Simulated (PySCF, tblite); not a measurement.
# As2FGa2H7, an adsorbate on a surface model (Ga-backed As): infrared bands, NMR shifts, interaction energy and electronic excitations, part 2 of 4

tblite 0.8.0 and PySCF 2.14.0. Atoms count from 0, parts from 1.

## Step 5: Shielding tensors: PBE0/pcSseg-1

Job settings and geometry (Å):

```
{"job": {"kind": "nmr", "xc": "PBE0", "basis": "pcSseg-1"}, "charge": 0, "multiplicity": 1, "parts": [{"atoms": "0-7", "charge": 0, "multiplicity": 1}, {"atoms": "8-11", "charge": 0, "multiplicity": 1}]}
Ga    -0.832320     0.228955     1.712692
As    -2.278499    -0.603281    -0.098461
Ga     0.096526    -0.395858    -0.778069
F     -2.694779     1.123488    -0.569578
H     -0.691797     0.000526     3.248550
H      0.671284     0.316405     0.957252
H      0.442312     0.908717    -1.576958
H      0.951540    -1.708911    -0.727101
As    -1.425187     2.660133     1.252428
H     -2.870206     3.059875     1.315446
H     -1.020510     3.221839    -0.078076
H     -0.837845     3.718779     2.161108
```

Level: GIAO PBE0/pcSseg-1 NMR shielding, non-relativistic, gas phase.

The log of the run:

```text
coarse grid: 52104 points
cycle   1  E = -8423.2936006703  dE = -2.488e+00  |g| = 1.727e+00  |ddm| = 3.720e+00
cycle   2  E = -8423.0157669650  dE =  2.778e-01  |g| = 2.076e+00  |ddm| = 2.063e+00
cycle   3  E = -8423.4543745529  dE = -4.386e-01  |g| = 4.830e-01  |ddm| = 1.640e+00
cycle   4  E = -8423.4915516421  dE = -3.718e-02  |g| = 1.271e-01  |ddm| = 3.973e-01
cycle   5  E = -8423.4932882347  dE = -1.737e-03  |g| = 3.250e-02  |ddm| = 8.770e-02
cycle   6  E = -8423.4934203494  dE = -1.321e-04  |g| = 7.395e-03  |ddm| = 3.108e-02
cycle   7  E = -8423.4934277067  dE = -7.357e-06  |g| = 1.891e-03  |ddm| = 1.093e-02
final grid: 101936 points
cycle   8  E = -8423.4934060533  dE =  3.950e-07  |g| = 2.675e-03  |ddm| = 7.547e-03
cycle   9  E = -8423.4934048426  dE =  1.211e-06  |g| = 3.845e-03  |ddm| = 8.576e-03
cycle  10  E = -8423.4934076115  dE = -2.769e-06  |g| = 3.220e-04  |ddm| = 4.622e-03
cycle  11  E = -8423.4934076326  dE = -2.107e-08  |g| = 6.900e-05  |ddm| = 3.598e-04
cycle  12  E = -8423.4934076333  dE = -7.094e-10  |g| = 1.417e-05  |ddm| = 6.216e-05
converged SCF energy = -8423.4934076333

GIAO shielding tensors (ppm)
atom      isotropic    diamagn.    paramagn.     s11        s22        s33       span
  0 Ga    1587.068    2639.154   -1052.086   1447.980   1606.675   1706.548    258.568
  1 As     836.418    2877.338   -2040.920   -373.493    178.209   2704.538   3078.031
  2 Ga    1548.614    2636.170   -1087.556   1480.122   1520.638   1645.082    164.960
  3 F      581.928     481.881     100.047    421.964    569.496    754.323    332.359
  4 H       26.442      27.859      -1.417     19.410     21.122     38.793     19.383
  5 H       27.272      29.113      -1.841     20.578     28.254     32.983     12.406
  6 H       26.723      28.182      -1.459     19.823     23.034     37.312     17.490
  7 H       26.796      27.346      -0.550     19.763     21.461     39.165     19.402
  8 As    1719.311    2877.947   -1158.635   1691.582   1729.950   1736.402     44.820
  9 H       27.303      27.585      -0.282     19.368     22.778     39.761     20.393
 10 H       27.304      28.724      -1.419     19.664     23.601     38.647     18.983
 11 H       27.598      27.347       0.251     20.601     20.917     41.276     20.674

== part 1 alone, relaxed ==
coarse grid: 37352 points
cycle   1  E = -6186.1288812460  dE = -1.753e+00  |g| = 1.588e+00  |ddm| = 3.033e+00
cycle   2  E = -6185.8080026471  dE =  3.209e-01  |g| = 2.072e+00  |ddm| = 1.826e+00
cycle   3  E = -6186.2852988812  dE = -4.773e-01  |g| = 4.515e-01  |ddm| = 1.369e+00
cycle   4  E = -6186.3173839512  dE = -3.209e-02  |g| = 1.138e-01  |ddm| = 2.995e-01
cycle   5  E = -6186.3186542194  dE = -1.270e-03  |g| = 2.763e-02  |ddm| = 6.103e-02
cycle   6  E = -6186.3187264281  dE = -7.221e-05  |g| = 7.578e-03  |ddm| = 2.386e-02
cycle   7  E = -6186.3187345385  dE = -8.110e-06  |g| = 1.552e-03  |ddm| = 9.707e-03
final grid: 72752 points
cycle   8  E = -6186.3186875987  dE =  5.417e-07  |g| = 2.383e-03  |ddm| = 5.850e-03
cycle   9  E = -6186.3186862053  dE =  1.393e-06  |g| = 3.643e-03  |ddm| = 7.321e-03
cycle  10  E = -6186.3186890744  dE = -2.869e-06  |g| = 2.578e-04  |ddm| = 3.954e-03
cycle  11  E = -6186.3186890895  dE = -1.512e-08  |g| = 6.514e-05  |ddm| = 2.978e-04
cycle  12  E = -6186.3186890901  dE = -5.530e-10  |g| = 1.060e-05  |ddm| = 4.251e-05
converged SCF energy = -6186.3186890901

GIAO shielding tensors (ppm)
atom      isotropic    diamagn.    paramagn.     s11        s22        s33       span
  0 Ga    1038.658    2636.525   -1597.867    553.313   1069.900   1492.760    939.448
  1 As     424.247    2879.602   -2455.355    256.425    314.343    701.972    445.547
  2 Ga    1037.937    2636.515   -1598.579    554.466   1067.392   1491.951    937.485
  3 F      529.011     478.089      50.922    368.304    606.497    612.233    243.929
  4 H       24.081      27.050      -2.969     18.830     21.174     32.239     13.409
  5 H       23.960      27.074      -3.113     18.559     20.828     32.494     13.935
  6 H       23.967      27.084      -3.117     18.608     20.825     32.467     13.859
  7 H       24.066      27.045      -2.979     18.800     21.151     32.248     13.448

== part 2 alone, relaxed ==
coarse grid: 14752 points
cycle   1  E = -2237.1338617799  dE = -1.002e+00  |g| = 6.588e-01  |ddm| = 1.644e+00
cycle   2  E = -2237.1381551280  dE = -4.293e-03  |g| = 4.375e-01  |ddm| = 2.657e-01
cycle   3  E = -2237.1476175812  dE = -9.462e-03  |g| = 7.370e-02  |ddm| = 1.999e-01
cycle   4  E = -2237.1480511277  dE = -4.335e-04  |g| = 1.118e-02  |ddm| = 7.245e-02
cycle   5  E = -2237.1480874442  dE = -3.632e-05  |g| = 7.611e-04  |ddm| = 1.840e-02
cycle   6  E = -2237.1480876641  dE = -2.198e-07  |g| = 1.392e-04  |ddm| = 1.046e-03
final grid: 29192 points
cycle   7  E = -2237.1480927358  dE = -4.686e-09  |g| = 1.252e-04  |ddm| = 4.490e-04
cycle   8  E = -2237.1480927363  dE = -4.729e-10  |g| = 1.403e-04  |ddm| = 2.402e-04
cycle   9  E = -2237.1480927380  dE = -1.720e-09  |g| = 7.581e-06  |ddm| = 1.021e-04
cycle  10  E = -2237.1480927380  dE = -1.546e-11  |g| = 6.405e-07  |ddm| = 1.115e-05
converged SCF energy = -2237.1480927380

GIAO shielding tensors (ppm)
atom      isotropic    diamagn.    paramagn.     s11        s22        s33       span
  0 As    1910.524    2876.014    -965.489   1825.410   1953.071   1953.092    127.682
  1 H       28.908      28.361       0.547     22.325     23.436     40.963     18.638
  2 H       28.908      28.361       0.547     22.325     23.436     40.963     18.638
  3 H       28.908      28.361       0.548     22.325     23.436     40.963     18.638
```

It took 86 s on 1 thread of Intel Xeon Platinum 8488C, shared host; peak memory 1 GiB.

The references, computed at this level on geometries of the same kind, shield at (ppm): ¹H TMS 31.27, ¹⁹F CFCl3 177.2, ⁷¹Ga GaH4- 1710, ⁷⁵As AsH3 1910. Their shielding less the atom's gives the shift. The references are single molecules in the gas phase, so shifts against H2O, NH3, PH3, H3PO4 or CFCl3 are not on the usual liquid scales and can be off by tens of ppm. Shifts against hydride references such as AlH4− lie on their own scale.

```
atoms                          environment  σ (ppm)  δ (ppm)
   H4                                         26.44     4.83
   H6                                         26.72     4.54
   H7                                         26.80     4.47
   H5                                         27.27     4.00
   H9  hydrogen on an arsenic bonded to Ga    27.30     3.96
  H10  hydrogen on an arsenic bonded to Ga    27.30     3.96
  H11  hydrogen on an arsenic bonded to Ga    27.60     3.67
  Ga2                                          1549      162
  Ga0                                          1587      123
  As1            arsenic bonded to F, 2 Ga      836     1074
  As8            arsenic bonded to Ga, 3 H     1719      191
   F3                fluorine bonded to As    581.9   -404.7
```

The run also stored atomic charges by several schemes (e):

```
atoms  Mulliken    IAO  Hirshfeld  ESP fit
  Ga0      0.35   0.16       0.20     0.38
  As1     -0.07   0.22       0.01    -0.17
  Ga2      0.35   0.18       0.20     0.49
   F3     -0.51  -0.54      -0.23    -0.23
  As8     -0.14   0.39       0.27     0.03
```

Mayer bond orders: Ga0–As1 0.84, As1–Ga2 0.71, As1–F3 0.62, Ga0–As8 0.41.

Against the parts alone, each relaxed by itself:

```
atom  σ alone (ppm)  σ in the cluster  shift on binding (ppm)
 Ga0        1038.66           1587.07                 -548.41
 Ga2        1037.94           1548.61                 -510.68
 As1         424.25            836.42                 -412.17
 As8        1910.52           1719.31                 +191.21
  F3         529.01            581.93                  -52.92
  H5          23.96             27.27                   -3.31
  H6          23.97             26.72                   -2.76
  H7          24.07             26.80                   -2.73
  H4          24.08             26.44                   -2.36
```

## Step 6: Counterpoise and decomposition: PBE0-D3(BJ)/def2-SVPD

The job, as its differences from that of step 5:

```diff
@@ -1,2 +1,2 @@
-{"job": {"kind": "nmr", "xc": "PBE0", "basis": "pcSseg-1"}, "charge": 0, "multiplicity": 1, "parts": [{"atoms": "0-7", "charge": 0, "multiplicity": 1}, {"atoms": "8-11", "charge": 0, "multiplicity": 1}]}
+{"job": {"kind": "inter", "xc": "PBE0", "basis": "def2-SVPD", "disp": "d3bj", "pairs": false}, "charge": 0, "multiplicity": 1, "parts": [{"atoms": "0-7", "charge": 0, "multiplicity": 1}, {"atoms": "8-11", "charge": 0, "multiplicity": 1}]}
 Ga    -0.832320     0.228955     1.712692
```

Level: PBE0-D3(BJ)/def2-SVPD interaction energy, counterpoise and uncorrected, gas phase.

The log of the run:

```text
part 1, own basis, geometry of the cluster
coarse grid: 37352 points
cycle   1  E = -6186.0132245899  dE = -1.564e+00  |g| = 8.327e-01  |ddm| = 3.265e+00
cycle   2  E = -6185.7392741764  dE =  2.740e-01  |g| = 1.506e+00  |ddm| = 1.896e+00
cycle   3  E = -6186.1057319172  dE = -3.665e-01  |g| = 2.661e-01  |ddm| = 1.258e+00
cycle   4  E = -6186.1169943813  dE = -1.126e-02  |g| = 4.957e-02  |ddm| = 2.338e-01
cycle   5  E = -6186.1173055318  dE = -3.112e-04  |g| = 1.938e-02  |ddm| = 5.896e-02
cycle   6  E = -6186.1173711130  dE = -6.558e-05  |g| = 3.219e-03  |ddm| = 3.165e-02
cycle   7  E = -6186.1173740941  dE = -2.981e-06  |g| = 7.494e-04  |ddm| = 7.182e-03
final grid: 72752 points
cycle   8  E = -6186.1173920534  dE =  1.296e-08  |g| = 1.006e-03  |ddm| = 3.964e-03
cycle   9  E = -6186.1173918004  dE =  2.530e-07  |g| = 1.478e-03  |ddm| = 4.589e-03
cycle  10  E = -6186.1173923766  dE = -5.762e-07  |g| = 1.277e-04  |ddm| = 2.484e-03
cycle  11  E = -6186.1173923800  dE = -3.432e-09  |g| = 3.062e-05  |ddm| = 1.524e-04
cycle  12  E = -6186.1173923802  dE = -2.183e-10  |g| = 1.228e-05  |ddm| = 4.464e-05
converged SCF energy = -6186.1173923802

part 2, own basis, geometry of the cluster
coarse grid: 14752 points
cycle   1  E = -2237.1000466786  dE = -8.792e-01  |g| = 1.714e-01  |ddm| = 1.878e+00
cycle   2  E = -2237.1030044399  dE = -2.958e-03  |g| = 1.101e-01  |ddm| = 3.945e-01
cycle   3  E = -2237.1045726248  dE = -1.568e-03  |g| = 4.498e-03  |ddm| = 9.163e-02
cycle   4  E = -2237.1045760951  dE = -3.470e-06  |g| = 3.021e-03  |ddm| = 1.565e-02
final grid: 29192 points
cycle   5  E = -2237.1045660060  dE = -3.437e-07  |g| = 3.414e-03  |ddm| = 1.030e-02
cycle   6  E = -2237.1045660339  dE = -2.791e-08  |g| = 3.700e-03  |ddm| = 8.758e-03
cycle   7  E = -2237.1045676172  dE = -1.583e-06  |g| = 9.880e-05  |ddm| = 4.083e-03
cycle   8  E = -2237.1045676209  dE = -3.663e-09  |g| = 4.468e-06  |ddm| = 2.268e-04
cycle   9  E = -2237.1045676209  dE = -2.365e-11  |g| = 1.173e-06  |ddm| = 1.113e-05
converged SCF energy = -2237.1045676209

part 1, own basis, relaxed alone
coarse grid: 37352 points
cycle   1  E = -6186.0375185438  dE = -1.599e+00  |g| = 8.166e-01  |ddm| = 3.209e+00
cycle   2  E = -6185.8256159943  dE =  2.119e-01  |g| = 1.388e+00  |ddm| = 1.652e+00
cycle   3  E = -6186.1246391539  dE = -2.990e-01  |g| = 2.272e-01  |ddm| = 1.109e+00
cycle   4  E = -6186.1325978682  dE = -7.959e-03  |g| = 3.935e-02  |ddm| = 1.850e-01
cycle   5  E = -6186.1327824413  dE = -1.846e-04  |g| = 1.299e-02  |ddm| = 3.010e-02
cycle   6  E = -6186.1328076236  dE = -2.518e-05  |g| = 2.701e-03  |ddm| = 1.804e-02
cycle   7  E = -6186.1328096671  dE = -2.044e-06  |g| = 4.899e-04  |ddm| = 5.587e-03
final grid: 72752 points
cycle   8  E = -6186.1327635615  dE =  8.045e-09  |g| = 7.147e-04  |ddm| = 3.132e-03
cycle   9  E = -6186.1327634055  dE =  1.560e-07  |g| = 1.080e-03  |ddm| = 3.024e-03
cycle  10  E = -6186.1327637364  dE = -3.309e-07  |g| = 7.149e-05  |ddm| = 1.643e-03
cycle  11  E = -6186.1327637379  dE = -1.522e-09  |g| = 2.233e-05  |ddm| = 1.235e-04
cycle  12  E = -6186.1327637380  dE = -5.639e-11  |g| = 5.580e-06  |ddm| = 1.843e-05
converged SCF energy = -6186.1327637380

part 2, own basis, relaxed alone
coarse grid: 14752 points
cycle   1  E = -2237.1056566352  dE = -9.054e-01  |g| = 1.667e-01  |ddm| = 1.876e+00
cycle   2  E = -2237.1078984374  dE = -2.242e-03  |g| = 1.113e-01  |ddm| = 4.181e-01
cycle   3  E = -2237.1091662592  dE = -1.268e-03  |g| = 5.622e-03  |ddm| = 8.911e-02
cycle   4  E = -2237.1091724837  dE = -6.225e-06  |g| = 2.812e-03  |ddm| = 1.960e-02
final grid: 29192 points
cycle   5  E = -2237.1091775605  dE = -3.439e-07  |g| = 3.190e-03  |ddm| = 1.029e-02
cycle   6  E = -2237.1091775258  dE =  3.475e-08  |g| = 3.504e-03  |ddm| = 9.941e-03
cycle   7  E = -2237.1091790312  dE = -1.505e-06  |g| = 9.222e-05  |ddm| = 4.659e-03
cycle   8  E = -2237.1091790343  dE = -3.109e-09  |g| = 2.197e-06  |ddm| = 2.500e-04
cycle   9  E = -2237.1091790343  dE = -9.095e-12  |g| = 6.234e-07  |ddm| = 1.005e-05
converged SCF energy = -2237.1091790343

cluster
final grid: 101936 points
cycle   1  E = -8423.2597075177  dE = -6.366e-02  |g| = 1.436e-01  |ddm| = 1.871e+00
cycle   2  E = -8423.2598891434  dE = -1.816e-04  |g| = 1.636e-01  |ddm| = 6.085e-01
cycle   3  E = -8423.2676233110  dE = -7.734e-03  |g| = 4.463e-02  |ddm| = 2.773e-01
cycle   4  E = -8423.2679472618  dE = -3.240e-04  |g| = 9.537e-03  |ddm| = 4.898e-02
cycle   5  E = -8423.2679637631  dE = -1.650e-05  |g| = 5.935e-03  |ddm| = 2.031e-02
cycle   6  E = -8423.2679706334  dE = -6.870e-06  |g| = 1.117e-03  |ddm| = 7.053e-03
cycle   7  E = -8423.2679708987  dE = -2.653e-07  |g| = 1.524e-04  |ddm| = 2.023e-03
cycle   8  E = -8423.2679709050  dE = -6.250e-09  |g| = 6.361e-05  |ddm| = 3.886e-04
cycle   9  E = -8423.2679709058  dE = -8.531e-10  |g| = 2.004e-05  |ddm| = 1.232e-04
converged SCF energy = -8423.2679709058

part 1 in the basis of the cluster
final grid: 101936 points
cycle   1  E = -6186.1182572784  dE = -8.763e-04  |g| = 1.652e-03  |ddm| = 7.257e-01
cycle   2  E = -6186.1182581967  dE = -9.183e-07  |g| = 1.222e-03  |ddm| = 3.252e-02
cycle   3  E = -6186.1182583350  dE = -1.383e-07  |g| = 8.809e-04  |ddm| = 2.297e-03
cycle   4  E = -6186.1182584734  dE = -1.384e-07  |g| = 1.236e-04  |ddm| = 1.009e-03
cycle   5  E = -6186.1182584758  dE = -2.455e-09  |g| = 1.315e-05  |ddm| = 2.011e-04
cycle   6  E = -6186.1182584758  dE = -3.638e-12  |g| = 6.878e-06  |ddm| = 3.313e-05
converged SCF energy = -6186.1182584758

part 2 in the basis of the cluster
final grid: 101936 points
cycle   1  E = -2237.1058394678  dE = -1.287e-03  |g| = 3.489e-03  |ddm| = 7.647e-01
cycle   2  E = -2237.1058463882  dE = -6.920e-06  |g| = 2.374e-03  |ddm| = 5.498e-02
cycle   3  E = -2237.1058470425  dE = -6.543e-07  |g| = 6.859e-04  |ddm| = 7.164e-03
cycle   4  E = -2237.1058471045  dE = -6.191e-08  |g| = 4.553e-05  |ddm| = 2.620e-03
cycle   5  E = -2237.1058471052  dE = -7.212e-10  |g| = 5.838e-06  |ddm| = 1.689e-04
converged SCF energy = -2237.1058471052

Interaction energy (kcal/mol)
  counterpoise      -30.828
  uncorrected       -32.191
  dispersion part    -3.302
  deformation        12.297
  binding           -18.531

Decomposition of the uncorrected value (kcal/mol)
  electrostatic     -56.437
  Pauli              72.680
  orbital           -45.132
  dispersion         -3.302

Charge of each part in the cluster: -0.158 0.158
```

Wall time 99 s (1 thread of Intel Xeon Platinum 8488C, shared host); peak memory 0.69 GiB.

Contacts at this geometry (a selection, picked against the atoms' radii; other short pairs can be missing):

```
    atoms  distance (Å)  kind (by distance and angle)  angle (°)
Ga0···As8          2.54              bonding distance          –
```

The decomposition goes in steps from the parts' own densities: electrostatics between them unchanged, then the rise on making their orbitals orthogonal (called Pauli here; it holds the exchange-correlation between the parts too, so it can be small or negative at long range), then orbital relaxation, then the dispersion term. Charges of the parts share the cluster's density out in proportion to the parts' own densities.

The SCF energies in the log hold no dispersion term; the tabulated energies do.

The parts:

```
part               SMILES  deformation (kcal/mol)  HOMO alone (eV)  charge in the cluster (e)
   1  F[As]([GaH2])[GaH2]                    9.40            -7.30                     -0.158
   2               [AsH3]                    2.90            -7.79                      0.158
```

0.43 electrons are displaced on forming the cluster; the change lies nearest to Ga0 21 %; As8 16 %; As1 11 %; H9, H10 about 10 % each.

(Part 2 of 4 ends here.)
